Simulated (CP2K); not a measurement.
# GeO (SMILES [O]=[Ge]): a chain of runs

Wanted: energy and gradient (singlet GeO, PBE/pcseg-1), then energy and forces (doublet GeO+, UPBE/pcseg-1), then energy and forces (singlet GeO, PBE/pcseg-1), then energy and gradient (doublet GeO+, UPBE/pcseg-1), then energy and gradient (singlet GeO, PBE/pcseg-1), then energy and gradient (doublet GeO+, UPBE/pcseg-1) of GeO. The setting varied is the epsfit. 

Program for the calculation: CP2K 2026.2.

4 further runs of the same task are left out: 2 that didn't finish, 2 set aside as unsound or not needed.

### Step 1. The molecule

GeO: 2 atoms, total charge 0, spin state singlet. SMILES: `[O]=[Ge]`. Geometry: relaxed at PBE0-D4/def2-TZVP.

Bond lengths: O1–Ge2 1.623 Å.

### Step 2. Energy and forces at PBE/pcseg-1 (epsfit 0.0001) (run 1)

File molecule.inp:

```
&GLOBAL
  PROJECT molecule
  RUN_TYPE ENERGY_FORCE
  PRINT_LEVEL MEDIUM
&END GLOBAL
&FORCE_EVAL
  METHOD QS
  &DFT
    BASIS_SET_FILE_NAME ./pcseg_1.basis
    POTENTIAL_FILE_NAME POTENTIAL
    &QS
      METHOD GAPW
      EPS_DEFAULT 1.0E-10
      EPSFIT 1.0E-04
    &END QS
    &MGRID
      CUTOFF 280
      REL_CUTOFF 50
      NGRIDS 4
    &END MGRID
    &POISSON
      PERIODIC NONE
      POISSON_SOLVER MULTIPOLE
    &END POISSON
    &SCF
      SCF_GUESS ATOMIC
      EPS_SCF 1.0E-06
      MAX_SCF 100
      ADDED_MOS 5
      &DIAGONALIZATION
        ALGORITHM STANDARD
      &END DIAGONALIZATION
      &MIXING
        METHOD DIRECT_P_MIXING
        ALPHA 0.4
      &END MIXING
    &END SCF
    # exchange and correlation
    &XC
      &XC_FUNCTIONAL
        &GGA_X_PBE
        &END GGA_X_PBE
        &GGA_C_PBE
        &END GGA_C_PBE
      &END XC_FUNCTIONAL
    &END XC
    &PRINT
      &MOMENTS
        PERIODIC F
        REFERENCE COM
        MAX_MOMENT 1
      &END MOMENTS
      &MO ON
        ENERGIES T
        OCCUPATION_NUMBERS T
        NDIGITS 6
        &EACH
          QS_SCF 0
        &END EACH
        ADD_LAST NUMERIC
      &END MO
      &HIRSHFELD OFF
      &END HIRSHFELD
    &END PRINT
  &END DFT
  # structure
  &SUBSYS
    # vacuum box
    &CELL
      ABC 7 7 8.6
      PERIODIC NONE
    &END CELL
    &COORD
      UNIT bohr
      O      0.0000000     0.0000000    -0.0435393
      Ge     0.0000000     0.0000000     3.0226736
    &END COORD
    &TOPOLOGY
      &CENTER_COORDINATES
      &END CENTER_COORDINATES
    &END TOPOLOGY
    &KIND O
      BASIS_SET pcseg-1
      POTENTIAL ALL
    &END KIND
    &KIND Ge
      BASIS_SET pcseg-1
      POTENTIAL ALL
    &END KIND
  &END SUBSYS
  # extra output
  &PRINT
    &FORCES ON
    &END FORCES
  &END PRINT
&END FORCE_EVAL
```

The run is started by

```console
$ OMP_NUM_THREADS=2 cp2k.psmp molecule.inp > molecule.out
```

The program printed:

```text
CP2K| version string:                                       CP2K version 2026.2
 CP2K| Input file name                                              molecule.inp

 GLOBAL| Basis set file name                                     ./pcseg_1.basis
 GLOBAL| Potential file name                                           POTENTIAL
 GLOBAL| Coordinate file name                                      __STD_INPUT__
 GLOBAL| Method name                                                        CP2K
 GLOBAL| Project name                                                   molecule
 GLOBAL| Run type                                                   ENERGY_FORCE
 GLOBAL| FFT library                                                       FFTW3
 GLOBAL| Diagonalization library                                       ScaLAPACK
 GLOBAL| Global print level                                               MEDIUM
 GLOBAL| Total number of message passing processes                             1
 GLOBAL| Number of threads for this process                                    2
 GLOBAL| CPU model name                                                  UNKNOWN

 CELL| Volume [angstrom^3]:                                           421.400000
 CELL| Vector a [angstrom]:       7.000     0.000     0.000   |a| =     7.000000
 CELL| Vector b [angstrom]:       0.000     7.000     0.000   |b| =     7.000000
 CELL| Vector c [angstrom]:       0.000     0.000     8.600   |c| =     8.600000
 CELL| Angle (b,c), alpha [degree]:                                    90.000000
 CELL| Angle (a,c), beta  [degree]:                                    90.000000
 CELL| Angle (a,b), gamma [degree]:                                    90.000000
 CELL| Numerically orthorhombic:                                             YES
 CELL| Periodicity                                                          NONE

 GENERATE|  Preliminary Number of Bonds generated:                             0
 GENERATE|  Achieved consistency in connectivity generation.

 PW_GRID| Information for grid number                                          1
 PW_GRID| Cutoff [a.u.]                                                     43.0
 PW_GRID| spherical cutoff:                                                   NO
 PW_GRID|   Bounds   1              0      49                Points:          50
 PW_GRID|   Bounds   2              0      49                Points:          50
 PW_GRID|   Bounds   3              0      49                Points:          50
 PW_GRID| Volume element (a.u.^3)  0.2275E-01     Volume (a.u.^3)      2843.7482
 PW_GRID| Grid span                                                    HALFSPACE

 DFT| Spin restricted Kohn-Sham (RKS) calculation                            RKS
 DFT| Multiplicity                                                             1
 DFT| Number of spin states                                                    1
 DFT| Charge                                                                   0
 DFT| Self-interaction correction (SIC)                                       NO
 DFT| Cutoffs: density                                              1.000000E-10
 DFT|          gradient                                             1.000000E-10
 DFT|          tau                                                  1.000000E-10
 DFT|          cutoff_smoothing_range                               0.000000E+00
 DFT| XC density smoothing                                                  NONE
 DFT| XC derivatives                                                          PW

 FUNCTIONAL| GGA_X_PBE:
 FUNCTIONAL| {scale=1.000, spin-unpolarized}
 FUNCTIONAL| GGA_C_PBE:
 FUNCTIONAL| {scale=1.000, spin-unpolarized}

 QS| Method:                                                                GAPW
 QS| Density plane wave grid type                        NON-SPHERICAL FULLSPACE
 QS| Number of grid levels:                                                    4
 QS| Density cutoff [a.u.]:                                                140.0
 QS| Multi grid cutoff [a.u.]: 1) grid level                               140.0
 QS|                           2) grid level                                46.7
 QS|                           3) grid level                                15.6
 QS|                           4) grid level                                 5.2
 QS| Grid level progression factor:                                          3.0
 QS| Relative density cutoff [a.u.]:                                        25.0
 QS| Interaction thresholds: eps_pgf_orb:                                1.0E-05
 QS|                         eps_filter_matrix:                          0.0E+00
 QS|                         eps_core_charge:                            1.0E-12
 QS|                         eps_rho_gspace:                             1.0E-10
 QS|                         eps_rho_rspace:                             1.0E-10
 QS|                         eps_gvg_rspace:                             1.0E-05
 QS|                         eps_ppl:                                    1.0E-02
 QS|                         eps_ppnl:                                   1.0E-07
 QS| GAPW|      One center basis from orbital basis primitives
 QS| GAPW|                   eps_fit:                                    1.0E-04
 QS| GAPW|                   eps_iso:                                    1.0E-12
 QS| GAPW|                   eps_svd:                                    1.0E-08
 QS| GAPW|                   eps_cpc:                                    1.0E-10
 QS| GAPW|   atom-r-grid: quadrature:                                     GC_LOG
 QS| GAPW|      atom-s-grid:  max l :                                          4
[... 143 lines left out ...]
  Step     Update method      Time    Convergence         Total energy    Change
[... 3 lines left out ...]
  Decoupling Energy:                                               0.0012580895
[... 3 lines left out ...]
  Decoupling Energy:                                               0.0012859616
[... 3 lines left out ...]
  Decoupling Energy:                                               0.0012460745
[... 3 lines left out ...]
  Decoupling Energy:                                               0.0012263861
[... 3 lines left out ...]
  Decoupling Energy:                                               0.0012235301
[... 3 lines left out ...]
  Decoupling Energy:                                               0.0012242726
[... 3 lines left out ...]
  Decoupling Energy:                                               0.0012247617
[... 3 lines left out ...]
  Decoupling Energy:                                               0.0012248651
[... 3 lines left out ...]
  Decoupling Energy:                                               0.0012248601
[... 3 lines left out ...]
  Decoupling Energy:                                               0.0012248502
[... 3 lines left out ...]
  Decoupling Energy:                                               0.0012248473
[... 3 lines left out ...]
  Decoupling Energy:                                               0.0012248471
[... 3 lines left out ...]
  Decoupling Energy:                                               0.0012248472
[... 3 lines left out ...]
  Decoupling Energy:                                               0.0012248473
[... 3 lines left out ...]
  Decoupling Energy:                                               0.0012248473
[... 3 lines left out ...]
  Decoupling Energy:                                               0.0012248472
[... 3 lines left out ...]
  Decoupling Energy:                                               0.0012248472
[... 3 lines left out ...]
  Decoupling Energy:                                               0.0012248472
[... 3 lines left out ...]
  Decoupling Energy:                                               0.0012248472
[... 3 lines left out ...]
  Decoupling Energy:                                               0.0012248472
[... 3 lines left out ...]
  Decoupling Energy:                                               0.0012248472
[... 3 lines left out ...]
  Decoupling Energy:                                               0.0012248472
[... 3 lines left out ...]
  Decoupling Energy:                                               0.0012248472
[... 3 lines left out ...]
  Decoupling Energy:                                               0.0012248472
[... 3 lines left out ...]
  Decoupling Energy:                                               0.0012248472
[... 3 lines left out ...]
  Decoupling Energy:                                               0.0012248472
[... 3 lines left out ...]
  Decoupling Energy:                                               0.0012248472
[... 3 lines left out ...]
  Decoupling Energy:                                               0.0012248472
[... 3 lines left out ...]
  Decoupling Energy:                                               0.0012248472
[... 3 lines left out ...]
  Decoupling Energy:                                               0.0012248472
[... 3 lines left out ...]
  Decoupling Energy:                                               0.0012248472
[... 3 lines left out ...]
  Decoupling Energy:                                               0.0012248472
[... 3 lines left out ...]
  Decoupling Energy:                                               0.0012248472
[... 3 lines left out ...]
  Decoupling Energy:                                               0.0012248472
[... 3 lines left out ...]
  Decoupling Energy:                                               0.0012248472
[... 3 lines left out ...]
  Decoupling Energy:                                               0.0012248472
[... 3 lines left out ...]
  Decoupling Energy:                                               0.0012248472
[... 3 lines left out ...]
  Decoupling Energy:                                               0.0012248472
[... 3 lines left out ...]
  Decoupling Energy:                                               0.0012248472
[... 3 lines left out ...]
  Decoupling Energy:                                               0.0012248472
[... 1 line left out ...]
  Decoupling Energy:                                               0.0000205150
    81 P_Mix/Diag. 0.40E+00    0.2     0.42943195     -2151.4489201729  3.08E-02
  Decoupling Energy:                                               0.0012248472
    82 P_Mix/Diag. 0.40E+00    0.2     0.42943195     -2151.4797676044 -3.08E-02
  Decoupling Energy:                                               0.0000205150
    83 P_Mix/Diag. 0.40E+00    0.2     0.42943195     -2151.4489201729  3.08E-02
  Decoupling Energy:                                               0.0012248472
    84 P_Mix/Diag. 0.40E+00    0.2     0.42943195     -2151.4797676044 -3.08E-02
  Decoupling Energy:                                               0.0000205150
    85 P_Mix/Diag. 0.40E+00    0.2     0.42943195     -2151.4489201729  3.08E-02
  Decoupling Energy:                                               0.0012248472
    86 P_Mix/Diag. 0.40E+00    0.2     0.42943195     -2151.4797676044 -3.08E-02
  Decoupling Energy:                                               0.0000205150
    87 P_Mix/Diag. 0.40E+00    0.2     0.42943195     -2151.4489201729  3.08E-02
  Decoupling Energy:                                               0.0012248472
    88 P_Mix/Diag. 0.40E+00    0.2     0.42943195     -2151.4797676044 -3.08E-02
  Decoupling Energy:                                               0.0000205150
    89 P_Mix/Diag. 0.40E+00    0.2     0.42943195     -2151.4489201729  3.08E-02
  Decoupling Energy:                                               0.0012248472
    90 P_Mix/Diag. 0.40E+00    0.2     0.42943195     -2151.4797676044 -3.08E-02
  Decoupling Energy:                                               0.0000205150
    91 P_Mix/Diag. 0.40E+00    0.2     0.42943195     -2151.4489201729  3.08E-02
  Decoupling Energy:                                               0.0012248472
    92 P_Mix/Diag. 0.40E+00    0.2     0.42943195     -2151.4797676044 -3.08E-02
  Decoupling Energy:                                               0.0000205150
    93 P_Mix/Diag. 0.40E+00    0.2     0.42943195     -2151.4489201729  3.08E-02
  Decoupling Energy:                                               0.0012248472
    94 P_Mix/Diag. 0.40E+00    0.2     0.42943195     -2151.4797676044 -3.08E-02
  Decoupling Energy:                                               0.0000205150
    95 P_Mix/Diag. 0.40E+00    0.2     0.42943195     -2151.4489201729  3.08E-02
  Decoupling Energy:                                               0.0012248472
    96 P_Mix/Diag. 0.40E+00    0.2     0.42943195     -2151.4797676044 -3.08E-02
  Decoupling Energy:                                               0.0000205150
    97 P_Mix/Diag. 0.40E+00    0.2     0.42943195     -2151.4489201729  3.08E-02
  Decoupling Energy:                                               0.0012248472
    98 P_Mix/Diag. 0.40E+00    0.2     0.42943195     -2151.4797676044 -3.08E-02
  Decoupling Energy:                                               0.0000205150
    99 P_Mix/Diag. 0.40E+00    0.2     0.42943195     -2151.4489201729  3.08E-02
  Decoupling Energy:                                               0.0012248472
   100 P_Mix/Diag. 0.40E+00    0.2     0.42943195     -2151.4797676044 -3.08E-02

  Leaving inner SCF loop after reaching   100 steps.

  Electronic density on regular grids:        -20.2542710875       19.7457289125
  Core density on regular grids:               40.0000000000        0.0000000000
  Hard and soft densities (Lebedev):          -42.0619801298      -22.3162507331
  Total Rho_soft + Rho1_hard - Rho1_soft      -40.0000004842
  Total charge density (r-space):              -0.0000004842
  Total Rho_soft + Rho0_soft (g-space):         0.0000011392

  Overlap energy of the core charge distribution:               0.00002046559142
  Self energy of the core charge distribution:               -607.84542907314869
  Core Hamiltonian energy:                                  -1709.88994824213091
  Hartree energy:                                              64.14747116401109
  Exchange-correlation energy:                                -14.63207012608597

  GAPW| Exc from hard and soft atomic rho1:                   -72.67771658233522
  GAPW| local Eh = 1 center integrals:                        189.41790478969105

  Total energy:                                             -2151.47976760440724

 *******************************************************************************
 *   ___                                                                       *
 *  /   \                                                                      *
 * [ABORT]                                                                     *
 *  \___/     SCF run NOT converged. To continue the calculation regardless,   *
 *    |             please set the keyword IGNORE_CONVERGENCE_FAILURE.         *
 *  O/|                                                                        *
 * /| |                                                                        *
 * / \                                                            qs_scf.F:702 *
 *******************************************************************************

 ===== Routine Calling Stack =====

            4 scf_env_do_scf
            3 qs_energies
            2 qs_forces
            1 CP2K

Program received signal SIGABRT: Process abort signal.
```

Wall time 21 s (2 threads of Arm Neoverse V1, shared host); peak memory 0.36 GiB.

The iterations ended before the threshold was met.

(Part 1 of 2 ends here.)
